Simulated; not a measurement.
# NaNb: a trial structure relaxed, part 2 of 4

Aim: relax a trial structure of NaNb and see where it ends.

DFT PBE, scalar-relativistic, plane waves, PAW. Earlier steps stand in the parts before.

## Step 5: Final relaxation

The end of the coarse run is made exact in the group found at a tolerance of 0.06 Å and reduced to its primitive cell.

input.yaml reads:

```yaml
crystal:
  lattice:
    - [0.0, 2.804121272, 2.804121272]
    - [2.804121272, 0.0, 2.804121272]
    - [2.804121272, 2.804121272, 0.0]
  atoms:
    - { symbol: Na, position: [0.5, 0.5, 0.5] }
    - { symbol: Nb, position: [0.0, 0.0, 0.0], spin: 1.24 }
basis:
  ecutwfc: 420
kpoints:
  mp_grid: { grid: [18, 18, 18] }
hamiltonian:
  xc: pbe
scf:
  occupations: { method: gaussian, width: 0.1 }
output:
  forces: true
  stress: true
  eigenvalues: true
  populations: true
magnetization:
  spin_polarized: true
relax:
  adjacent_minimum: "off"
  f_tol: 0.01
  max_steps: 80
  cell: { stress_tol: 0.05 }
```

Command:

```console
dft run input.yaml --threads 1 --pin off --max-ram 2560MiB --backend cpu --events-out ev --progress --plain --runs-dir out
```

The program printed:

```text
Warning: RAYON_NUM_THREADS=1 ignored (pool sized by the plan → 1); use --threads N
Engine: dft, aarch64-unknown-linux-gnu
Pseudopotentials: kind: paw
Pseudopotential: Na, paw, valence charge 9, recommended cutoff 420 eV (normal), Na.paw
Pseudopotential: Nb, paw, valence charge 13, recommended cutoff 420 eV (normal), Nb.paw
Functional definition: PBE
  parameter kappa = 0.804
  parameter beta = 0.06672455060314922
  exchange = pbe_x(kappa = kappa, mu = beta*pi^2/3)
  correlation = pbe_c(beta = beta)
Crystal: 2 atoms, lattice volume = 44.098 Å³
Basis set: ecut = 420 eV, 869 PW (Γ), exchange–correlation on 54×54×54 points (8 copies of the dense FFT grid, shifted against one another)
Bands: 16, of which v1, the nominal top of the filled ones, is band 11 counted from 1 (10 counted from 0)
Symmetry: 48 space group operations
Space group: Fm-3m (ITA 225), of the structure as read, at distance tolerance 3.5e-5 Å
Magnetic group: BNS 225.116 (UNI 1618), of the structure as read, at distance tolerance 3.5e-5 Å
k-points: 195 of 5832
Non-local potential: Na, projectors of the file, l = 0: 3, l = 1: 2, l = 2: 1
Non-local potential: Nb, projectors of the file, l = 0: 3, l = 1: 2, l = 2: 2, l = 3: 1
PAW form: soft (Blöchl's): semilocal exchange-correlation on the pseudo side does not see the compensation charge
PAW one-centre angular grid: Na, 110 points (default); XC on 64 Gauss nodes
PAW one-centre angular grid: Nb, 590 points (default); XC on 64 Gauss nodes
Initial density: superposition of atomic densities (chi_scale 0.1, normalization cell)
Starting moments: Σ|m| = 1.24 μB on 1 of 2 sites
Initial wavefunctions: pseudopotential atomic-orbital guess
Functional: x = pbe(κ = 0.804, μ = 0.2195149727645171), c = pbe(β = 0.06672455060314922)
SCF iter   1: F=—  HF=-6034.409414 eV  |F-HF|=—  |Δ(HF+E_count)|=         —  Δρ=2.77e-2 (↑2.77e-2 ↓2.06e-2)  dr2=1.87e0  dr2_m=1.34e-2  M=1.085 μB ∫|m|=1.085 μB  β_m=0.30  ethr=3.10e-3  ⟨swp⟩=5.1  Hψ=28793  notcnv=0
Mixer restart at iter 1: flushing history
preconditioner: auto → Kerker (q_TF=auto, 2.430 Å⁻¹)  [metal: Δε(μ)=0.001 eV  Ē_g=4.103 eV  σ=0.100 eV  W_gap=0.01  n_scr=14 (ndim 8)  ℏωp=13.7 eV  f_vac=0.000  D(μ)=3.06/eV (n_scr^D=26)]
spin=Collinear: Kerker preconditioning applied to the charge; magnetization (m = ρ↑ − ρ↓) channel mixes plain (no charge-response kernel on spin).
SCF iter   2: F=—  HF=-6034.399257 eV  |F-HF|=—  |Δ(HF+E_count)|=   1.02e-2  Δρ=2.03e-2 (↑2.03e-2 ↓1.57e-2)  dr2=1.04e0  dr2_m=7.38e-3  M=1.053 μB ∫|m|=1.053 μB  β_m=0.65  ethr=3.10e-3  ⟨swp⟩=2.0  Hψ=10923  notcnv=0  defer=164
SCF iter   3: F=—  HF=-6034.203266 eV  |F-HF|=—  |Δ(HF+E_count)|=   1.96e-1  Δρ=4.10e-3 (↑4.10e-3 ↓3.42e-3)  dr2=1.72e-2  dr2_m=3.13e-4  M=0.966 μB ∫|m|=0.969 μB  β_m=0.82  ethr=3.10e-3  ⟨swp⟩=2.2  Hψ=11136  notcnv=0  defer=174
SCF iter   4: F=—  HF=-6034.236156 eV  |F-HF|=—  |Δ(HF+E_count)|=         —  Δρ=1.13e-3 (↑1.13e-3 ↓7.97e-4)  dr2=8.26e-4  dr2_m=1.64e-4  M=0.988 μB ∫|m|=0.991 μB  β_m=0.82  ethr=7.81e-5  ⟨swp⟩=2.1  Hψ=13605  notcnv=0  defer=153
Mixer restart at iter 4: flushing history
SCF iter   5: F=—  HF=-6034.237087 eV  |F-HF|=—  |Δ(HF+E_count)|=   9.31e-4  Δρ=1.30e-3 (↑1.30e-3 ↓8.82e-4)  dr2=2.73e-4  dr2_m=4.22e-4  M=1.029 μB ∫|m|=1.031 μB  β_m=0.91  ethr=3.75e-6  ⟨swp⟩=2.0  Hψ=8971  notcnv=0  defer=153
SCF iter   6: F=—  HF=-6034.237680 eV  |F-HF|=—  |Δ(HF+E_count)|=   5.93e-4  Δρ=1.44e-3 (↑1.44e-3 ↓1.05e-3)  dr2=1.25e-4  dr2_m=5.99e-4  M=1.079 μB ∫|m|=1.081 μB  β_m=0.08  ethr=1.24e-6  ⟨swp⟩=2.1  Hψ=9836  notcnv=0  defer=153
SCF iter   7: F=—  HF=-6034.237711 eV  |F-HF|=—  |Δ(HF+E_count)|=   3.04e-5  Δρ=1.40e-3 (↑1.40e-3 ↓9.49e-4)  dr2=2.10e-4  dr2_m=5.07e-4  M=1.098 μB ∫|m|=1.100 μB  β_m=0.58  ethr=5.68e-7  ⟨swp⟩=2.1  Hψ=8786  notcnv=0  defer=153
SCF iter   8: F=-6034.238928 eV  HF=-6034.238969 eV  |F-HF|=4.07e-5  |Δ(HF+E_count)|=   1.26e-3  Δρ=1.65e-3 (↑1.65e-3 ↓1.15e-3)  dr2=1.39e-4  dr2_m=7.56e-4  M=1.200 μB ∫|m|=1.202 μB  β_m=0.98  ethr=5.68e-7  ⟨swp⟩=2.0  Hψ=10721  notcnv=0  defer=153
SCF iter   9: F=-6034.239946 eV  HF=-6034.240176 eV  |F-HF|=2.30e-4  |Δ(HF+E_count)|=   1.21e-3  Δρ=1.80e-3 (↑1.80e-3 ↓1.51e-3)  dr2=6.25e-5  dr2_m=1.08e-3  M=1.284 μB ∫|m|=1.286 μB  β_m=0.99  ethr=5.68e-7  ⟨swp⟩=2.0  Hψ=10706  notcnv=0  defer=153
SCF iter  10: F=-6034.239514 eV  HF=-6034.239674 eV  |F-HF|=1.59e-4  |Δ(HF+E_count)|=   5.02e-4  Δρ=1.75e-3 (↑1.75e-3 ↓1.40e-3)  dr2=6.55e-5  dr2_m=9.79e-4  M=1.247 μB ∫|m|=1.249 μB  β_m=0.57  ethr=2.84e-7  ⟨swp⟩=2.0  Hψ=10283  notcnv=0  defer=152  recentre
SCF iter  11: F=-6034.241481 eV  HF=-6034.241601 eV  |F-HF|=1.20e-4  |Δ(HF+E_count)|=   1.93e-3  Δρ=1.57e-3 (↑1.57e-3 ↓1.16e-3)  dr2=1.34e-4  dr2_m=7.19e-4  M=1.420 μB ∫|m|=1.422 μB  β_m=0.65  ethr=2.84e-7  ⟨swp⟩=3.9  Hψ=14649  notcnv=0  defer=152
SCF iter  12: F=-6034.242703 eV  HF=-6034.242717 eV  |F-HF|=1.37e-5  |Δ(HF+E_count)|=   1.12e-3  Δρ=2.63e-4 (↑2.63e-4 ↓2.22e-4)  dr2=3.42e-5  dr2_m=1.54e-5  M=1.618 μB ∫|m|=1.619 μB  β_m=0.94  ethr=2.84e-7  ⟨swp⟩=3.0  Hψ=14900  notcnv=0  defer=150
SCF iter  13: F=-6034.242676 eV  HF=-6034.242693 eV  |F-HF|=1.70e-5  |Δ(HF+E_count)|=   2.31e-5  Δρ=4.15e-4 (↑4.15e-4 ↓3.58e-4)  dr2=3.54e-6  dr2_m=5.92e-5  M=1.641 μB ∫|m|=1.643 μB  β_m=0.97  ethr=1.55e-7  ⟨swp⟩=2.0  Hψ=10789  notcnv=0  defer=149
SCF iter  14: F=-6034.242690 eV  HF=-6034.242694 eV  |F-HF|=4.74e-6  |Δ(HF+E_count)|=   9.32e-7  Δρ=2.75e-4 (↑2.75e-4 ↓2.21e-4)  dr2=2.13e-6  dr2_m=2.41e-5  M=1.591 μB ∫|m|=1.593 μB  β_m=0.82  ethr=1.61e-8  ⟨swp⟩=3.0  Hψ=14988  notcnv=0  defer=149
SCF iter  15: F=-6034.242709 eV  HF=-6034.242710 eV  |F-HF|=5.31e-7  |Δ(HF+E_count)|=   1.53e-5  Δρ=9.51e-5 (↑9.51e-5 ↓7.60e-5)  dr2=2.64e-7  dr2_m=2.86e-6  M=1.606 μB ∫|m|=1.608 μB  β_m=0.91  ethr=9.69e-9  ⟨swp⟩=2.4  Hψ=11202  notcnv=0  defer=149
SCF iter  16: F=-6034.242712 eV  HF=-6034.242712 eV  |F-HF|=2.51e-9  |Δ(HF+E_count)|=   2.03e-6  Δρ=5.67e-6 (↑5.67e-6 ↓3.70e-6)  dr2=3.51e-9  dr2_m=8.06e-9  M=1.613 μB ∫|m|=1.615 μB  β_m=0.95  ethr=1.20e-9  ⟨swp⟩=3.7  Hψ=14580  notcnv=0  defer=149
SCF iter  17: F=-6034.242712 eV  HF=-6034.242712 eV  |F-HF|=1.40e-10  |Δ(HF+E_count)|=  9.91e-10  Δρ=1.73e-6 (↑1.21e-6 ↓1.73e-6)  dr2=9.56e-10  dr2_m=7.90e-10  M=1.613 μB ∫|m|=1.615 μB  ethr=1.60e-11  ⟨swp⟩=3.4  Hψ=20654  notcnv=0
at 2 of the mixer's solves, the last at iteration 10, it left a direction of its history that read negative out of its fit and stepped the other way along it
the search or the solves at the SCF's close seem to have found levels that the self-consistency loop had missed (the run counts 2). By its estimate they hold under 1e-12 electrons; where the run keeps them, the occupations were computed again with them
SCF 1 converged in 17 iterations: F = -6034.242712 eV  dr2 = 9.56e-10
relax step   1: F+E_penalty+E_count = -6034.24271176 eV  Δ(F+E_penalty+E_count) = +0.000e0 eV  max|allowed force component| = 2.962e-29 eV/Å  Δτ_max = 0.0000 Å  P = +2.038 GPa  Ω = 44.098 Å³  (17 SCF iters, dr2 threshold 1.00e-7 eV, accepted)
Crystal: 2 atoms, lattice volume = 46.460 Å³
Basis set: ecut = 420 eV, 893 PW (Γ), exchange–correlation on 54×54×54 points (8 copies of the dense FFT grid, shifted against one another)
Initial density: handed on by an earlier stage of this run
Starting moments: Σ|m| = 1.24 μB on 1 of 2 sites; this step starts from the density that it was given
Initial wavefunctions: those handed on with the density
iter 1 solved again at ethr=2.87e-5 eV; its pass at ethr=3.10e-3 eV (dr2=6.32e-3 eV) is discarded
SCF iter   1: F=—  HF=-6034.263354 eV  |F-HF|=—  |Δ(HF+E_count)|=         —  Δρ=5.69e-3 (↑5.69e-3 ↓3.57e-3)  dr2=6.44e-3  dr2_m=8.46e-3  M=1.809 μB ∫|m|=1.810 μB  β_m=0.65  ethr=2.87e-5  ⟨swp⟩=1.0  Hψ=35920  notcnv=0
preconditioner: auto → none  [metal: Δε(μ)=0.001 eV  Ē_g=3.837 eV  σ=0.100 eV  W_gap=0.01  n_scr=0 (ndim 8)  ℏωp=13.3 eV  f_vac=0.000  D(μ)=2.75/eV (n_scr^D=26)]
SCF iter   2: F=—  HF=-6034.259716 eV  |F-HF|=—  |Δ(HF+E_count)|=   3.64e-3  Δρ=2.09e-3 (↑1.96e-3 ↓2.09e-3)  dr2=5.89e-4  dr2_m=1.53e-3  M=1.833 μB ∫|m|=1.835 μB  β_m=0.58  ethr=2.87e-5  ⟨swp⟩=2.0  Hψ=9850  notcnv=0
SCF iter   3: F=—  HF=-6034.259773 eV  |F-HF|=—  |Δ(HF+E_count)|=   5.74e-5  Δρ=1.11e-3 (↑1.11e-3 ↓8.34e-4)  dr2=6.84e-5  dr2_m=3.86e-4  M=1.855 μB ∫|m|=1.856 μB  β_m=0.64  ethr=2.68e-6  ⟨swp⟩=2.0  Hψ=10221  notcnv=0
SCF iter   4: F=—  HF=-6034.259787 eV  |F-HF|=—  |Δ(HF+E_count)|=   1.34e-5  Δρ=2.50e-4 (↑2.50e-4 ↓2.26e-4)  dr2=8.44e-6  dr2_m=2.08e-5  M=1.871 μB ∫|m|=1.873 μB  β_m=0.82  ethr=3.11e-7  ⟨swp⟩=2.0  Hψ=10613  notcnv=0
SCF iter   5: F=—  HF=-6034.259818 eV  |F-HF|=—  |Δ(HF+E_count)|=   3.15e-5  Δρ=7.60e-5 (↑7.60e-5 ↓5.62e-5)  dr2=2.00e-6  dr2_m=1.14e-6  M=1.880 μB ∫|m|=1.882 μB  β_m=0.77  ethr=3.84e-8  ⟨swp⟩=2.0  Hψ=10644  notcnv=0
SCF iter   6: F=—  HF=-6034.259821 eV  |F-HF|=—  |Δ(HF+E_count)|=   2.19e-6  Δρ=3.22e-5 (↑3.22e-5 ↓1.83e-5)  dr2=1.47e-7  dr2_m=2.38e-7  M=1.882 μB ∫|m|=1.883 μB  β_m=0.88  ethr=9.09e-9  ⟨swp⟩=2.0  Hψ=10213  notcnv=0
SCF iter   7: F=—  HF=-6034.259822 eV  |F-HF|=—  |Δ(HF+E_count)|=   1.48e-6  Δρ=1.12e-5 (↑1.12e-5 ↓6.03e-6)  dr2=2.73e-8  dr2_m=2.99e-8  M=1.883 μB ∫|m|=1.885 μB  β_m=0.94  ethr=6.67e-10  ⟨swp⟩=2.1  Hψ=10696  notcnv=0
SCF iter   8: F=-6034.259822 eV  HF=-6034.259822 eV  |F-HF|=2.50e-8  |Δ(HF+E_count)|=   1.61e-7  Δρ=5.01e-6 (↑5.01e-6 ↓2.15e-6)  dr2=3.41e-8  dr2_m=2.40e-9  M=1.884 μB ∫|m|=1.885 μB  ethr=1.24e-10  ⟨swp⟩=2.0  Hψ=19625  notcnv=0
the search or the solves at the SCF's close seem to have found levels that the self-consistency loop had missed (the run counts 1). By its estimate they hold under 1e-12 electrons; where the run keeps them, the occupations were computed again with them
SCF 2 converged in 8 iterations: F = -6034.259822 eV  dr2 = 3.41e-8
relax step   2: F+E_penalty+E_count = -6034.25982214 eV  Δ(F+E_penalty+E_count) = -1.711e-2 eV  max|allowed force component| = 2.071e-29 eV/Å  Δτ_max = 0.0000 Å  P = +0.336 GPa  Ω = 46.460 Å³  energy of the carried Pulay correction = -2.305e-4 eV  (8 SCF iters, dr2 threshold 2.00e-7 eV, accepted)
Crystal: 2 atoms, lattice volume = 46.957 Å³
Basis set: ecut = 420 eV, 941 PW (Γ), exchange–correlation on 54×54×54 points (8 copies of the dense FFT grid, shifted against one another)
iter 1 solved again at ethr=1.08e-6 eV; its pass at ethr=3.10e-3 eV (dr2=2.37e-4 eV) is discarded
SCF iter   1: F=—  HF=-6034.260469 eV  |F-HF|=—  |Δ(HF+E_count)|=         —  Δρ=1.03e-3 (↑1.03e-3 ↓6.29e-4)  dr2=2.47e-4  dr2_m=2.70e-4  M=1.919 μB ∫|m|=1.921 μB  β_m=0.65  ethr=1.08e-6  ⟨swp⟩=2.1  Hψ=35032  notcnv=0
preconditioner: auto → none  [metal: Δε(μ)=0.003 eV  Ē_g=3.833 eV  σ=0.100 eV  W_gap=0.02  n_scr=0 (ndim 8)  ℏωp=13.3 eV  f_vac=0.000  D(μ)=2.55/eV (n_scr^D=26)]
SCF iter   2: F=—  HF=-6034.260314 eV  |F-HF|=—  |Δ(HF+E_count)|=   1.55e-4  Δρ=3.31e-4 (↑2.71e-4 ↓3.31e-4)  dr2=2.27e-5  dr2_m=3.17e-5  M=1.921 μB ∫|m|=1.922 μB  β_m=0.54  ethr=1.08e-6  ⟨swp⟩=2.0  Hψ=9532  notcnv=0
SCF iter   3: F=—  HF=-6034.260311 eV  |F-HF|=—  |Δ(HF+E_count)|=   2.68e-6  Δρ=1.51e-4 (↑1.51e-4 ↓1.29e-4)  dr2=1.03e-6  dr2_m=8.05e-6  M=1.922 μB ∫|m|=1.924 μB  β_m=0.61  ethr=1.03e-7  ⟨swp⟩=2.0  Hψ=10168  notcnv=0
SCF iter   4: F=—  HF=-6034.260310 eV  |F-HF|=—  |Δ(HF+E_count)|=   1.17e-6  Δρ=2.52e-5 (↑1.95e-5 ↓2.52e-5)  dr2=1.68e-7  dr2_m=1.70e-7  M=1.923 μB ∫|m|=1.925 μB  β_m=0.80  ethr=4.68e-9  ⟨swp⟩=2.0  Hψ=10581  notcnv=0
SCF iter   5: F=-6034.260310 eV  HF=-6034.260310 eV  |F-HF|=4.51e-8  |Δ(HF+E_count)|=   5.38e-7  Δρ=6.31e-6 (↑6.31e-6 ↓6.05e-6)  dr2=6.00e-8  dr2_m=3.13e-9  M=1.924 μB ∫|m|=1.925 μB  ethr=7.65e-10  ⟨swp⟩=2.0  Hψ=22394  notcnv=0
SCF 3 converged in 5 iterations: F = -6034.260310 eV  dr2 = 6.00e-8
relax step   3: F+E_penalty+E_count = -6034.26031036 eV  Δ(F+E_penalty+E_count) = -4.882e-4 eV  max|allowed force component| = 1.647e-29 eV/Å  Δτ_max = 0.0000 Å  P = +0.011 GPa  Ω = 46.957 Å³  energy of the carried Pulay correction = -2.775e-4 eV  (5 SCF iters, dr2 threshold 2.00e-7 eV, accepted)
Basis set: ecut = 420 eV, 941 PW (Γ), exchange–correlation on 60×60×60 points (8 copies of the dense FFT grid, shifted against one another)
Initial wavefunctions: pseudopotential atomic-orbital guess (no wavefunctions were taken with the density)
iter 1 solved again at ethr=1.63e-8 eV; its pass at ethr=3.10e-3 eV (dr2=3.59e-6 eV) is discarded
SCF iter   1: F=—  HF=-6034.259856 eV  |F-HF|=—  |Δ(HF+E_count)|=         —  Δρ=2.47e-4 (↑2.47e-4 ↓2.42e-4)  dr2=2.75e-6  dr2_m=9.07e-8  M=1.924 μB ∫|m|=1.925 μB  β_m=0.65  ethr=1.63e-8  ⟨swp⟩=3.2  Hψ=48264  notcnv=0
preconditioner: auto → none  [metal: Δε(μ)=0.005 eV  Ē_g=3.836 eV  σ=0.100 eV  W_gap=0.03  n_scr=0 (ndim 8)  ℏωp=13.3 eV  f_vac=0.000  D(μ)=2.54/eV (n_scr^D=26)]
SCF iter   2: F=—  HF=-6034.260485 eV  |F-HF|=—  |Δ(HF+E_count)|=   6.28e-4  Δρ=8.68e-5 (↑8.68e-5 ↓8.49e-5)  dr2=4.30e-7  dr2_m=1.62e-8  M=1.924 μB ∫|m|=1.925 μB  β_m=0.56  ethr=1.25e-8  ⟨swp⟩=2.0  Hψ=10077  notcnv=0
SCF iter   3: F=—  HF=-6034.260562 eV  |F-HF|=—  |Δ(HF+E_count)|=   7.70e-5  Δρ=3.14e-5 (↑3.14e-5 ↓3.03e-5)  dr2=4.71e-8  dr2_m=1.01e-8  M=1.924 μB ∫|m|=1.925 μB  β_m=0.65  ethr=1.95e-9  ⟨swp⟩=2.2  Hψ=9888  notcnv=0
SCF iter   4: F=—  HF=-6034.260573 eV  |F-HF|=—  |Δ(HF+E_count)|=   1.13e-5  Δρ=4.24e-6 (↑4.24e-6 ↓2.42e-6)  dr2=3.43e-9  dr2_m=3.72e-9  M=1.924 μB ∫|m|=1.926 μB  β_m=0.83  ethr=2.14e-10  ⟨swp⟩=2.2  Hψ=10267  notcnv=0
SCF iter   5: F=—  HF=-6034.260573 eV  |F-HF|=—  |Δ(HF+E_count)|=   3.02e-8  Δρ=1.91e-6 (↑1.91e-6 ↓1.05e-6)  dr2=6.83e-10  dr2_m=7.16e-10  M=1.924 μB ∫|m|=1.926 μB  β_m=0.84  ethr=1.56e-11  ⟨swp⟩=2.0  Hψ=10668  notcnv=0
SCF iter   6: F=—  HF=-6034.260580 eV  |F-HF|=—  |Δ(HF+E_count)|=   7.60e-6  Δρ=4.78e-7 (↑4.78e-7 ↓3.18e-7)  dr2=1.67e-10  dr2_m=2.82e-11  M=1.924 μB ∫|m|=1.926 μB  β_m=0.80  ethr=3.11e-12  ⟨swp⟩=2.0  Hψ=10687  notcnv=0
SCF iter   7: F=—  HF=-6034.260580 eV  |F-HF|=—  |Δ(HF+E_count)|=  3.06e-10  Δρ=1.24e-7 (↑1.24e-7 ↓9.71e-8)  dr2=3.56e-12  dr2_m=3.80e-12  M=1.924 μB ∫|m|=1.926 μB  β_m=0.90  ethr=1.00e-12  ⟨swp⟩=2.0  Hψ=9447  notcnv=0
SCF iter   8: F=-6034.260580 eV  HF=-6034.260580 eV  |F-HF|=0.00e0  |Δ(HF+E_count)|=  2.73e-11  Δρ=2.37e-8 (↑2.37e-8 ↓1.67e-8)  dr2=1.12e-13  dr2_m=1.45e-13  M=1.924 μB ∫|m|=1.926 μB  ethr=1.00e-12  ⟨swp⟩=4.0  Hψ=23884  notcnv=0
SCF 4 converged in 8 iterations: F = -6034.260580 eV  dr2 = 1.12e-13
relax step   4: F+E_penalty+E_count = -6034.26058049 eV  Δ(F+E_penalty+E_count) = -2.701e-4 eV  max|allowed force component| = 2.541e-29 eV/Å  Δτ_max = 0.0000 Å  P = +0.011 GPa  Ω = 46.957 Å³  stress off target by 1.07e-2 GPa  SCF on the basis re-selected at this cell (its energy is not comparable with the rows above)  (8 SCF iters)
basis re-selected at this cell: Δ(F+E_penalty+E_count) = -2.701e-4 eV, ΔP = +0.000 GPa vs the last step (what re-selecting the basis moved, of the pressure what is left beyond the Pulay correction that the steps carried, after the strain that the cell walked since its last selection, with what the two solves' SCF thresholds leave and, on support functions, any second-order correction that the steps lacked; it is no measure of the basis error at this ecutwfc). The dense FFT grid was sized anew with the basis: this SCF ran on 30×30×30 points, the steps before it on 27×27×27, so part of this shift can come from that change (see relax.cell in the input reference). This SCF's stress stands 1.07e-2 GPa from its target on what of the cell is left free (relax.cell.stress_tol is 5.00e-2 GPa) and its largest allowed force component is 2.54e-29 eV/Å (relax.f_tol is 1.00e-2 eV/Å): within both
SCF converged after 8 iterations
Magnetization: 1.9240 μB (11.9620 up, 10.0380 down)
Absolute magnetization: 1.9257 μB (∫|ρ↑−ρ↓|, with the PAW one-centre terms)
Spin contamination: 0.0080 ħ² per cell (⟨S²⟩ above its minimum at these occupations)
Per-site moments (μB) at R_I (Å): [(0.09752489783213715, 1.1811766550411917), (1.3237184790220482, 1.1811766550411917)]
Free energy (F): -6034.260580 eV
Harris-Foulkes:  -6034.260580 eV  (|F-HF|=0.00e0)
Internal energy: -6034.247869 eV  (E = F + TS)
E sigma→0 (E₀):  -6034.254225 eV
Entropy (-TS):   -0.012712 eV (-6.356 meV/atom)
Fermi energy:    8.125034 eV
--- Per-component energies (eV) ---
  E_band       = -367.934151
  E_kinetic    = 510.039282
  E_local      = -2236.684734  (includes V_loc(G=0)·N_el)
  E_nonlocal   = 239.557177
  E_hartree    = 762.215153
  E_xc         = -210.517167
  E_vxc        = -257.677497  (∫ρ·V_xc dr)
  E_paw        = -3337.266609  (= ΣΔE_a)
  E_vpaw       = -147.598662  (= ΣTr[D̂ρ^β])
  E_aug_tail   = -0.000028  (compensation charges beyond the density's cutoff)
  E_ewald      = -1761.590942
  E_smearing   = -0.012712  (= −TS)
  E_closure    = 0.000000  (closes the sum)
  Σ components = -6034.260580   (vs F -6034.260580, Δ=0.00e0)
--- Forces (eV/Å), atoms counted from 1 ---
  atom   1  Na     0.00000000    -0.00000000    -0.00000000
  atom   2  Nb    -0.00000000     0.00000000    -0.00000000
  max |Σ_I F_I| component: 5.23e-29 eV/Å
--- Stress (GPa, compression-positive) ---
        0.010725      -0.000000      -0.000000
       -0.000000       0.010725       0.000000
       -0.000000       0.000000       0.010725
  P = ⅓ Tr σ = 0.0107 GPa (0.107 kbar)
--- Band table (eV; the first three rows and the last of 390) ---
  k-point 0 ↑: bands = ["-47.4442", "-43.2946", "-23.5372", "-23.5372", "-23.5372", "-15.2401", "-15.2401", "-15.2401", "3.4642", "7.7043", "7.7043", "7.7043", "7.8846", "7.8846", "16.6625", "17.5506"]
  k-point 1 ↑: bands = ["-47.4440", "-43.2946", "-23.5385", "-23.5374", "-23.5374", "-15.2410", "-15.2405", "-15.2405", "3.5153", "7.6813", "7.7226", "7.7226", "7.8835", "7.8835", "16.6877", "17.2940"]
  k-point 2 ↑: bands = ["-47.4437", "-43.2947", "-23.5421", "-23.5379", "-23.5379", "-15.2434", "-15.2416", "-15.2416", "3.6669", "7.6179", "7.7488", "7.7488", "7.9090", "7.9090", "16.3538", "17.0412"]
  k-point 194 ↓: bands = ["-46.5480", "-43.2546", "-22.5531", "-22.5481", "-22.5322", "-15.2118", "-15.2051", "-15.2040", "7.6461", "7.8690", "7.8728", "9.2799", "10.1796", "11.1914", "11.6948", "12.2016"]
--- Relaxed structure (3 steps of the walk, 3 accepted, 1 SCFs on fresh bases) ---
  F+E_penalty+E_count = -6034.26058049 eV   max|allowed force component| = 2.541e-29 eV/Å   (the final SCF, on the basis selected at the relaxed cell)
  cell:  # Å, volume = 46.9573 Å³
    - [-5.063525957689993e-34, 2.8634585576756164, 2.8634585576756164]
    - [2.8634585576756164, -5.859677837829929e-34, 2.8634585576756164]
    - [2.8634585576756164, 2.8634585576756164, -2.0063027379526388e-34]
  atoms:
    - { symbol: Na, position: [0.5, 0.5, 0.5] }
    - { symbol: Nb, position: [-5.186930957347499e-36, 3.756053451849889e-36, 1.2699037861234675e-35] }
--- Löwdin populations: 2 sites ---
  site symbol       q [e]    m [muB]
     0     Na      8.7681    -0.0207
     1     Nb     13.1087     1.9277
  spilling = 0.005601 (of n_electrons = 22.000000)
```

Wall time 60 s (1 thread of Arm Neoverse V2, shared host); peak memory 0.51 GiB.

Relaxation path:

| step | E - E(step 1) (eV/cell) | largest force component (eV/Å) | pressure (GPa) | volume (Å³) |
| --- | --- | --- | --- | --- |
| 1 | 0.0000 | 0.0000 | 2.04 | 44.10 |
| 2 | -0.0171 | 0.0000 | 0.34 | 46.46 |
| 3 | -0.0176 | 0.0000 | 0.01 | 46.96 |
| 4 | -0.0179 | 0.0000 | 0.01 | 46.96 |

Step 1 is the start. Step 4 repeats the geometry before it on a plane-wave basis chosen anew for that cell, so its energy need not be comparable with the rows above.

Lengths and angles in the start's conventional setting:

|  | before | after | change |
| --- | --- | --- | --- |
| a (Å) | 5.608 | 5.727 | +2.1 % |
| b (Å) | 5.608 | 5.727 | +2.1 % |
| c (Å) | 5.608 | 5.727 | +2.1 % |
| volume (Å³/atom) | 22.05 | 23.48 | +6.5 % |
| shortest distance (Å) | 2.804 | 2.863 | +2.1 % |
| space group (0.01 Å) | Fm-3m | Fm-3m | same |

The run keeps the 48 symmetry operations of the start, so it could not have lowered the symmetry.

By site:

```
atom  moment in the atom's sphere (μB)  Löwdin electrons
 Na1                              0.10              8.77
 Nb2                              1.32             13.11
```

(Part 2 of 4 ends here.)
